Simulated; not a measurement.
# Cd3S2: from a guess to a relaxed structure

Where does this trial cell of Cd3S2 go when cell and atoms are let free?

Method: DFT PBE, scalar-relativistic, plane waves, PAW.

1 further run of the same task is left out (it didn't finish).

### Step 1. The starting structure

The structure is trigonal, space group P-3m1 (No. 164). The conventional cell has a = 4.705 Å, b = 4.705 Å, c = 5.679 Å, α = 90.00°, β = 90.00°, γ = 120.00°. Cd (site symmetry -3m) is surrounded by 6 S at 2.82 Å. Cd (site symmetry 3m) is surrounded by 5 S at 2.81 to 3.00 Å and 3 Cd at 3.15 Å. S (site symmetry 3m) has 8 Cd at 2.81 to 3.00 Å as nearest neighbours.

Coordinates:

```xyz
5
Lattice="4.7053 0.0000 0.0000 -2.3526 4.0749 0.0000 0.0000 0.0000 5.6791" Properties=species:S:1:pos:R:3 pbc="T T T"
Cd    0.0000    0.0000    0.0000
Cd    0.0000    2.7166    3.6403
Cd    2.3526    1.3583    2.0388
S     0.0000    2.7166    0.7667
S     2.3526    1.3583    4.9125
```

The cell is invented: species swapped into a database cell of In3Ni2 (P-3m1, No. 164), with Cd on the In sites and S on the Ni sites. Lengths come from tabulated atomic sizes and are only a guess.

### Step 2. Probe: one point on a coarse mesh

Contents of input.yaml:

```yaml
crystal:
  lattice:
    - [4.70527184, 0.0, 0.0]
    - [-2.35263592, 4.07488495, 0.0]
    - [0.0, 0.0, 5.67914621]
  atoms:
    - { symbol: Cd, position: [0.0, 0.0, 0.0] }
    - { symbol: Cd, position: [0.33333333, 0.66666667, 0.64099997] }
    - { symbol: Cd, position: [0.66666667, 0.33333333, 0.35900003] }
    - { symbol: S, position: [0.33333333, 0.66666667, 0.13500001] }
    - { symbol: S, position: [0.66666667, 0.33333333, 0.86499999] }
basis:
  ecutwfc: 420
kpoints:
  mp_grid: { grid: [6, 6, 4] }
hamiltonian:
  xc: pbe
scf:
  occupations: { method: gaussian, width: 0.1 }
  lower_state_search: "off"
output:
  forces: true
  stress: true
  eigenvalues: true
```

Command:

```bash
dft run input.yaml --threads 1 --pin off --max-ram 2560MiB --backend cpu --events-out ev --progress --plain --runs-dir out
```

The log of the run (excerpt; [...] marks lines left out):

```text
[...]
SCF converged after 6 iterations
Free energy (F): -26566.832447 eV
[...]
E sigma→0 (E₀):  -26566.825670 eV
Entropy (-TS):   -0.013555 eV (-2.711 meV/atom)
Fermi energy:    11.267633 eV
[...]
--- Forces (eV/Å), atoms counted from 1 ---
  atom   1  Cd     0.00000000     0.00000000     0.00000000
  atom   2  Cd    -0.00000000    -0.00000000    -0.14109364
  atom   3  Cd    -0.00000000     0.00000000     0.14109364
  atom   4  S      0.00000000     0.00000000     1.01684914
  atom   5  S     -0.00000000    -0.00000000    -1.01684914
[...]
--- Stress (GPa, compression-positive) ---
        3.449851      -0.000000       0.000000
       -0.000000       3.449851      -0.000000
        0.000000      -0.000000       4.405163
  P = ⅓ Tr σ = 3.7683 GPa (37.683 kbar)
--- Band table (eV; the first three rows and the last of 24) ---
[...]
```

Run time: 3.9 s. Hardware: 1 thread of Intel Xeon Platinum 8488C (Sapphire Rapids), shared host; peak memory 0.46 GiB.

The probe gives pressure 3.8 GPa, largest force 1.02 eV/Å, gap on this mesh none (metal). A cheap, loose relaxation comes first.

### Step 3. Coarse relaxation

Edit input.yaml of step 2 so:

```diff
@@ -24 +24,6 @@
   eigenvalues: true
+relax:
+  adjacent_minimum: "off"
+  f_tol: 0.04
+  max_steps: 70
+  cell: { stress_tol: 0.4 }
```

Command:

```bash
dft run input.yaml --threads 1 --pin off --max-ram 2560MiB --backend cpu --events-out ev --progress --plain --runs-dir out
```

The log of the run:

```text
Warning: RAYON_NUM_THREADS=1 ignored (pool sized by the plan → 1); use --threads N
Engine: dft, x86_64-unknown-linux-gnu
Pseudopotentials: kind: paw
Pseudopotential: Cd, paw, valence charge 20, recommended cutoff 420 eV (normal), Cd.paw
Pseudopotential: S, paw, valence charge 6, recommended cutoff 420 eV (normal), S.paw
Functional definition: PBE
  parameter kappa = 0.804
  parameter beta = 0.06672455060314922
  exchange = pbe_x(kappa = kappa, mu = beta*pi^2/3)
  correlation = pbe_c(beta = beta)
Crystal: 5 atoms, lattice volume = 108.889 Å³
Basis set: ecut = 420 eV, 2149 PW (Γ), exchange–correlation on 64×64×80 points (8 copies of the dense FFT grid, shifted against one another)
Bands: 44, of which v1, the nominal top of the filled ones, is band 36 counted from 1 (35 counted from 0)
Symmetry: 12 space group operations
Space group: P-3m1 (ITA 164), of the structure as read, at distance tolerance 4.8e-5 Å
k-points: 24 of 144
Non-local potential: Cd, projectors of the file, l = 0: 3, l = 1: 2, l = 2: 2, l = 3: 1
Non-local potential: S, projectors of the file, l = 0: 2, l = 1: 2, l = 2: 2
PAW form: soft (Blöchl's): semilocal exchange-correlation on the pseudo side does not see the compensation charge
PAW one-centre angular grid: Cd, 590 points (default); XC on 64 Gauss nodes
PAW one-centre angular grid: S, 110 points (default); XC on 64 Gauss nodes
Initial density: superposition of atomic densities (neutral atoms: chi_scale 0, normalization atom), corrected by the library's trained network
Initial wavefunctions: pseudopotential atomic-orbital guess
Functional: x = pbe(κ = 0.804, μ = 0.2195149727645171), c = pbe(β = 0.06672455060314922)
SCF iter   1: F=—  HF=-26566.833677 eV  |F-HF|=—  |Δ(HF+E_count)|=         —  Δρ=2.85e-3  dr2=1.36e-2  ethr=1.77e-3  ⟨swp⟩=7.2  Hψ=3992  notcnv=0  defer=5
preconditioner: auto → LDOS  [metal: Δε(μ)=0.074 eV  Ē_g=11.296 eV  σ=0.100 eV  W_gap=0.39  n_scr=22 (ndim 8)  ℏωp=24.7 eV  f_vac=0.045  D(μ)=2.78/eV (n_scr^D=20)  β→1.0]
SCF iter   2: F=—  HF=-26566.832775 eV  |F-HF|=—  |Δ(HF+E_count)|=   9.02e-4  Δρ=8.58e-4  dr2=2.18e-3  ethr=1.89e-5  ⟨swp⟩=2.0  Hψ=1411  notcnv=0  defer=5
SCF iter   3: F=—  HF=-26566.832675 eV  |F-HF|=—  |Δ(HF+E_count)|=   1.00e-4  Δρ=5.80e-4  dr2=5.49e-4  ethr=3.02e-6  ⟨swp⟩=2.2  Hψ=1565  notcnv=0  defer=5
SCF iter   4: F=—  HF=-26566.832523 eV  |F-HF|=—  |Δ(HF+E_count)|=   1.52e-4  Δρ=1.36e-4  dr2=4.26e-5  ethr=7.62e-7  ⟨swp⟩=2.0  Hψ=1579  notcnv=0  defer=5
SCF iter   5: F=—  HF=-26566.832447 eV  |F-HF|=—  |Δ(HF+E_count)|=   7.61e-5  Δρ=3.59e-5  dr2=1.44e-6  ethr=5.92e-8  ⟨swp⟩=2.0  Hψ=1521  notcnv=0  defer=5
SCF iter   6: F=-26566.832447 eV  HF=-26566.832447 eV  |F-HF|=4.48e-8  |Δ(HF+E_count)|=   4.86e-8  Δρ=1.15e-5  dr2=9.52e-8  ethr=1.39e-10  ⟨swp⟩=7.6  Hψ=4677  notcnv=0
SCF 1 converged in 6 iterations: F = -26566.832447 eV  dr2 = 9.52e-8
relax step   1: F+E_penalty+E_count = -26566.83244711 eV  Δ(F+E_penalty+E_count) = +0.000e0 eV  max|allowed force component| = 1.017e0 eV/Å  Δτ_max = 0.0000 Å  P = +3.768 GPa  Ω = 108.889 Å³  (6 SCF iters, dr2 threshold 1.00e-7 eV, accepted)
[... from here on, the SCF cycles and remarks between the steps are left out ...]
relax step   2: F+E_penalty+E_count = -26567.35340931 eV  Δ(F+E_penalty+E_count) = -5.210e-1 eV  max|allowed force component| = 1.283e0 eV/Å  Δτ_max = 0.1961 Å  P = -0.526 GPa  Ω = 116.588 Å³  energy of the carried Pulay correction = -2.015e-3 eV  (7 SCF iters, dr2 threshold 5.00e-7 eV, accepted)
relax step   3: F+E_penalty+E_count = -26567.81472552 eV  Δ(F+E_penalty+E_count) = -4.613e-1 eV  max|allowed force component| = 9.868e-1 eV/Å  Δτ_max = 0.1948 Å  P = -2.041 GPa  Ω = 121.276 Å³  energy of the carried Pulay correction = -3.176e-3 eV  (7 SCF iters, dr2 threshold 5.00e-7 eV, accepted)
relax step   4: F+E_penalty+E_count = -26568.12227764 eV  Δ(F+E_penalty+E_count) = -3.076e-1 eV  max|allowed force component| = 3.892e-1 eV/Å  Δτ_max = 0.1949 Å  P = -1.676 GPa  Ω = 122.579 Å³  energy of the carried Pulay correction = -3.491e-3 eV  (7 SCF iters, dr2 threshold 5.00e-7 eV, accepted)
relax step   5: F+E_penalty+E_count = -26568.26291090 eV  Δ(F+E_penalty+E_count) = -1.406e-1 eV  max|allowed force component| = 3.118e-1 eV/Å  Δτ_max = 0.0629 Å  P = +1.538 GPa  Ω = 115.947 Å³  energy of the carried Pulay correction = -1.853e-3 eV  (7 SCF iters, dr2 threshold 5.00e-7 eV, accepted)
relax step   6: F+E_penalty+E_count = -26568.34273348 eV  Δ(F+E_penalty+E_count) = -7.982e-2 eV  max|allowed force component| = 1.261e-1 eV/Å  Δτ_max = 0.1160 Å  P = +0.875 GPa  Ω = 118.721 Å³  energy of the carried Pulay correction = -2.549e-3 eV  (7 SCF iters, dr2 threshold 5.00e-7 eV, accepted)
relax step   7: F+E_penalty+E_count = -26568.35447000 eV  Δ(F+E_penalty+E_count) = -1.174e-2 eV  max|allowed force component| = 1.409e-1 eV/Å  Δτ_max = 0.0121 Å  P = +0.814 GPa  Ω = 119.346 Å³  energy of the carried Pulay correction = -2.704e-3 eV  (6 SCF iters, dr2 threshold 5.00e-7 eV, accepted)
relax step   8: F+E_penalty+E_count = -26568.36771042 eV  Δ(F+E_penalty+E_count) = -1.324e-2 eV  max|allowed force component| = 1.507e-1 eV/Å  Δτ_max = 0.0166 Å  P = +0.863 GPa  Ω = 119.818 Å³  energy of the carried Pulay correction = -2.820e-3 eV  (6 SCF iters, dr2 threshold 5.00e-7 eV, accepted)
relax step   9: F+E_penalty+E_count = -26568.38378365 eV  Δ(F+E_penalty+E_count) = -1.607e-2 eV  max|allowed force component| = 1.604e-1 eV/Å  Δτ_max = 0.0220 Å  P = +0.890 GPa  Ω = 120.386 Å³  energy of the carried Pulay correction = -2.959e-3 eV  (6 SCF iters, dr2 threshold 5.00e-7 eV, accepted)
relax step  10: F+E_penalty+E_count = -26568.44935674 eV  Δ(F+E_penalty+E_count) = -6.557e-2 eV  max|allowed force component| = 5.936e-2 eV/Å  Δτ_max = 0.0839 Å  P = +0.093 GPa  Ω = 124.024 Å³  energy of the carried Pulay correction = -3.835e-3 eV  (7 SCF iters, dr2 threshold 5.00e-7 eV, accepted)
relax step  11: F+E_penalty+E_count = -26568.42899862 eV  Δ(F+E_penalty+E_count) = +2.036e-2 eV  max|allowed force component| = 9.240e-2 eV/Å  Δτ_max = 0.0612 Å  P = -0.037 GPa  Ω = 124.729 Å³  energy of the carried Pulay correction = -4.002e-3 eV  (7 SCF iters, dr2 threshold 5.00e-7 eV, rejected (line search))
relax step  12: F+E_penalty+E_count = -26568.45374206 eV  Δ(F+E_penalty+E_count) = -4.385e-3 eV  max|allowed force component| = 6.013e-3 eV/Å  Δτ_max = 0.0180 Å  P = +0.034 GPa  Ω = 124.484 Å³  energy of the carried Pulay correction = -3.944e-3 eV  (8 SCF iters, accepted)
relax step  13: F+E_penalty+E_count = -26568.54255027 eV  Δ(F+E_penalty+E_count) = -8.881e-2 eV  max|allowed force component| = 4.722e-3 eV/Å  Δτ_max = 0.0000 Å  P = +1.240 GPa  Ω = 124.484 Å³  stress off target by 3.44e0 GPa  SCF on the basis re-selected at this cell (its energy is not comparable with the rows above)  (7 SCF iters)
relax step  14: F+E_penalty+E_count = -26568.58645489 eV  Δ(F+E_penalty+E_count) = -4.390e-2 eV  max|allowed force component| = 1.320e-1 eV/Å  Δτ_max = 0.0236 Å  P = +0.815 GPa  Ω = 125.739 Å³  energy of the carried Pulay correction = -3.005e-4 eV  (6 SCF iters, dr2 threshold 5.00e-7 eV, accepted)
relax step  15: F+E_penalty+E_count = -26568.66277975 eV  Δ(F+E_penalty+E_count) = -7.632e-2 eV  max|allowed force component| = 9.882e-2 eV/Å  Δτ_max = 0.0419 Å  P = +0.989 GPa  Ω = 127.694 Å³  energy of the carried Pulay correction = -7.619e-4 eV  (8 SCF iters, dr2 threshold 5.00e-7 eV, accepted)
relax step  16: F+E_penalty+E_count = -26568.74901382 eV  Δ(F+E_penalty+E_count) = -8.623e-2 eV  max|allowed force component| = 2.830e-2 eV/Å  Δτ_max = 0.0785 Å  P = +0.560 GPa  Ω = 131.798 Å³  energy of the carried Pulay correction = -1.715e-3 eV  (6 SCF iters, dr2 threshold 5.00e-7 eV, accepted)
relax step  17: F+E_penalty+E_count = -26568.81422176 eV  Δ(F+E_penalty+E_count) = -6.521e-2 eV  max|allowed force component| = 2.653e-2 eV/Å  Δτ_max = 0.0410 Å  P = +0.792 GPa  Ω = 133.713 Å³  energy of the carried Pulay correction = -2.132e-3 eV  (6 SCF iters, dr2 threshold 5.00e-7 eV, accepted)
relax step  18: F+E_penalty+E_count = -26568.85132652 eV  Δ(F+E_penalty+E_count) = -3.710e-2 eV  max|allowed force component| = 4.270e-2 eV/Å  Δτ_max = 0.0445 Å  P = -0.268 GPa  Ω = 138.782 Å³  energy of the carried Pulay correction = -3.241e-3 eV  (6 SCF iters, dr2 threshold 5.00e-7 eV, accepted)
relax step  19: F+E_penalty+E_count = -26568.86308112 eV  Δ(F+E_penalty+E_count) = -1.175e-2 eV  max|allowed force component| = 8.447e-3 eV/Å  Δτ_max = 0.0277 Å  P = -0.012 GPa  Ω = 139.363 Å³  energy of the carried Pulay correction = -3.350e-3 eV  (6 SCF iters, dr2 threshold 5.00e-7 eV, accepted)
relax step  20: F+E_penalty+E_count = -26568.90057457 eV  Δ(F+E_penalty+E_count) = -3.749e-2 eV  max|allowed force component| = 7.534e-3 eV/Å  Δτ_max = 0.0000 Å  P = +0.500 GPa  Ω = 139.363 Å³  stress off target by 1.38e0 GPa  SCF on the basis re-selected at this cell (its energy is not comparable with the rows above)  (5 SCF iters)
relax step  21: F+E_penalty+E_count = -26568.92331320 eV  Δ(F+E_penalty+E_count) = -2.274e-2 eV  max|allowed force component| = 1.078e-1 eV/Å  Δτ_max = 0.0404 Å  P = +0.136 GPa  Ω = 143.166 Å³  energy of the carried Pulay correction = -8.232e-4 eV  (6 SCF iters, dr2 threshold 5.00e-7 eV, accepted)
relax step  22: F+E_penalty+E_count = -26568.95702841 eV  Δ(F+E_penalty+E_count) = -3.372e-2 eV  max|allowed force component| = 3.648e-2 eV/Å  Δτ_max = 0.0700 Å  P = +0.121 GPa  Ω = 146.778 Å³  energy of the carried Pulay correction = -1.571e-3 eV  (7 SCF iters, dr2 threshold 5.00e-7 eV, accepted)
relax step  23: F+E_penalty+E_count = -26568.97343114 eV  Δ(F+E_penalty+E_count) = -1.640e-2 eV  max|allowed force component| = 3.494e-2 eV/Å  Δτ_max = 0.0477 Å  P = +0.101 GPa  Ω = 149.641 Å³  energy of the carried Pulay correction = -2.139e-3 eV  (6 SCF iters, dr2 threshold 5.00e-7 eV, accepted)
relax step  24: F+E_penalty+E_count = -26568.95348559 eV  Δ(F+E_penalty+E_count) = +1.995e-2 eV  max|allowed force component| = 3.034e-1 eV/Å  Δτ_max = 0.0767 Å  P = +0.766 GPa  Ω = 154.433 Å³  energy of the carried Pulay correction = -3.066e-3 eV  (8 SCF iters, rejected (line search))
relax step  25: F+E_penalty+E_count = -26568.97752606 eV  Δ(F+E_penalty+E_count) = -4.095e-3 eV  max|allowed force component| = 3.159e-2 eV/Å  Δτ_max = 0.0150 Å  P = -0.053 GPa  Ω = 151.928 Å³  energy of the carried Pulay correction = -2.587e-3 eV  (8 SCF iters, accepted)
relax step  26: F+E_penalty+E_count = -26568.97838992 eV  Δ(F+E_penalty+E_count) = -8.639e-4 eV  max|allowed force component| = 2.388e-2 eV/Å  Δτ_max = 0.0162 Å  P = +0.269 GPa  Ω = 152.717 Å³  energy of the carried Pulay correction = -2.732e-3 eV  (7 SCF iters, accepted)
relax step  27: F+E_penalty+E_count = -26568.98453377 eV  Δ(F+E_penalty+E_count) = -6.144e-3 eV  max|allowed force component| = 2.373e-2 eV/Å  Δτ_max = 0.0000 Å  P = +0.348 GPa  Ω = 152.717 Å³  stress off target by 3.67e-1 GPa  SCF on the basis re-selected at this cell (its energy is not comparable with the rows above)  (4 SCF iters)
basis re-selected at this cell: Δ(F+E_penalty+E_count) = -6.144e-3 eV, ΔP = +0.078 GPa vs the last step (what re-selecting the basis moved, of the pressure what is left beyond the Pulay correction that the steps carried, after the strain that the cell walked since its last selection, with what the two solves' SCF thresholds leave and, on support functions, any second-order correction that the steps lacked; it is no measure of the basis error at this ecutwfc). The dense FFT grid was sized anew with the basis: this SCF ran on 30×30×64 points, the steps before it on 30×30×60, so part of this shift can come from that change (see relax.cell in the input reference). This SCF's stress stands 3.67e-1 GPa from its target on what of the cell is left free (relax.cell.stress_tol is 4.00e-1 GPa) and its largest allowed force component is 2.37e-2 eV/Å (relax.f_tol is 4.00e-2 eV/Å): within both
SCF converged after 4 iterations
Free energy (F): -26568.984534 eV
Harris-Foulkes:  -26568.984534 eV  (|F-HF|=1.75e-9)
Internal energy: -26568.984058 eV  (E = F + TS)
E sigma→0 (E₀):  -26568.984296 eV
Entropy (-TS):   -0.000476 eV (-0.095 meV/atom)
Fermi energy:    6.134695 eV
--- Per-component energies (eV) ---
  E_band       = -1638.538199
  E_kinetic    = 1726.980945
  E_local      = -13008.567920  (includes V_loc(G=0)·N_el)
  E_nonlocal   = 156.609396
  E_hartree    = 5977.605253
  E_xc         = -722.225520
  E_vxc        = -836.512257  (∫ρ·V_xc dr)
  E_paw        = -13451.191075  (= ΣΔE_a)
  E_vpaw       = -1632.261158  (= ΣTr[D̂ρ^β])
  E_aug_tail   = 0.000044  (compensation charges beyond the density's cutoff)
  E_ewald      = -7248.195182
  E_smearing   = -0.000476  (= −TS)
  E_closure    = -0.000000  (closes the sum)
  Σ components = -26568.984534   (vs F -26568.984534, Δ=0.00e0)
--- Forces (eV/Å), atoms counted from 1 ---
  atom   1  Cd    -0.00000000     0.00000000     0.00000000
  atom   2  Cd     0.00000000    -0.00000000    -0.01676664
  atom   3  Cd     0.00000000     0.00000000     0.01676664
  atom   4  S     -0.00000000    -0.00000000    -0.02372774
  atom   5  S      0.00000000     0.00000000     0.02372774
  max |Σ_I F_I| component: 3.47e-18 eV/Å
--- Stress (GPa, compression-positive) ---
        0.367225       0.000000       0.000000
        0.000000       0.367225      -0.000000
        0.000000      -0.000000       0.308427
  P = ⅓ Tr σ = 0.3476 GPa (3.476 kbar)
--- Band table (eV; the first three rows and the last of 24) ---
  k-point 0: bands = ["-96.3867", "-96.3865", "-95.0711", "-57.4703", "-57.4677", "-57.4543", "-57.4543", "-57.4532", "-57.4532", "-56.1346", "-56.1274", "-56.1274", "-7.0718", "-6.7851", "-2.8055", "-2.8055", "-2.7504", "-2.7504", "-2.3876", "-2.3876", "-2.2620", "-2.1576", "-2.1576", "-2.0456", "-0.9791", "-0.9539", "-0.9539", "-0.9216", "-0.9216", "1.7739", "4.0280", "4.2291", "4.2882", "4.2882", "4.7499", "4.7499", "6.8993", "7.2140", "9.5685", "11.0871", "11.0871", "11.4718", "11.4718", "11.8645"]
[... 3 lines left out ...]
--- Relaxed structure (24 steps of the walk, 22 accepted, 3 SCFs on fresh bases) ---
  F+E_penalty+E_count = -26568.98453377 eV   max|allowed force component| = 2.373e-2 eV/Å   (the final SCF, on the basis selected at the relaxed cell)
  cell:  # Å, volume = 152.7175 Å³
    - [4.3219115549006775, -7.62248579712182e-33, 2.0229687999215093e-16]
    - [-2.1609557774503387, 3.7428851994534904, -1.0114843999607547e-16]
    - [2.441673080080241e-16, -3.512090828089855e-33, 9.440747944845208]
  atoms:
    - { symbol: Cd, position: [-2.832064687812587e-34, -8.802811778907354e-35, 7.655465365570988e-19] }
    - { symbol: Cd, position: [0.3333333333333333, 0.6666666666666666, 0.6299639377899661] }
    - { symbol: Cd, position: [0.6666666666666666, 0.3333333333333333, 0.37003606221003443] }
    - { symbol: S, position: [0.33333333333333337, 0.6666666666666666, 0.33157320442269345] }
    - { symbol: S, position: [0.6666666666666666, 0.3333333333333333, 0.6684267955773067] }
```

Run time: 2.3 min. Hardware: 1 thread of Intel Xeon Platinum 8488C (Sapphire Rapids), shared host; peak memory 0.51 GiB.

The steps of the relaxation:

```
step  E - E(step 1) (eV/cell)  largest force component (eV/Å)  pressure (GPa)  volume (Å³)
   1                   0.0000                          1.0168            3.77       108.89
   2                  -0.5210                          1.2830           -0.53       116.59
   3                  -0.9823                          0.9868           -2.04       121.28
   4                  -1.2898                          0.3892           -1.68       122.58
   5                  -1.4305                          0.3118            1.54       115.95
   6                  -1.5103                          0.1261            0.88       118.72
   7                  -1.5220                          0.1409            0.81       119.35
   8                  -1.5353                          0.1507            0.86       119.82
   9                  -1.5513                          0.1604            0.89       120.39
  10                  -1.6169                          0.0594            0.09       124.02
  11                  -1.5966                          0.0924           -0.04       124.73
  12                  -1.6213                          0.0060            0.03       124.48
  13                  -1.7101                          0.0047            1.24       124.48
  14                  -1.7540                          0.1320            0.81       125.74
  15                  -1.8303                          0.0988            0.99       127.69
  16                  -1.9166                          0.0283            0.56       131.80
  17                  -1.9818                          0.0265            0.79       133.71
  18                  -2.0189                          0.0427           -0.27       138.78
  19                  -2.0306                          0.0084           -0.01       139.36
  20                  -2.0681                          0.0075            0.50       139.36
  21                  -2.0909                          0.1078            0.14       143.17
  22                  -2.1246                          0.0365            0.12       146.78
  23                  -2.1410                          0.0349            0.10       149.64
  24                  -2.1210                          0.3034            0.77       154.43
  25                  -2.1451                          0.0316           -0.05       151.93
  26                  -2.1459                          0.0239            0.27       152.72
  27                  -2.1521                          0.0237            0.35       152.72
```

Step 1 is the start. Steps 13, 20, 27 each repeat the geometry before them on a plane-wave basis chosen anew, so the energy can jump there without any move. Steps 11, 24 were tried and not accepted.

|  | before | after | change |
| --- | --- | --- | --- |
| a (Å) | 4.705 | 4.322 | -8.1 % |
| b (Å) | 4.705 | 4.322 | -8.1 % |
| c (Å) | 5.679 | 9.441 | +66.2 % |
| volume (Å³/atom) | 21.78 | 30.54 | +40.3 % |
| shortest distance (Å) | 2.805 | 2.522 | -10.1 % |
| space group (0.01 Å) | P-3m1 | P-3m1 | same |

The end holds layers, chains or molecules that no bond joins, and this functional has no dispersion term, so the space between them comes out too large.

The run keeps the 12 symmetry operations of the start, so it could not have lowered the symmetry.

[end of part 1 of 2]
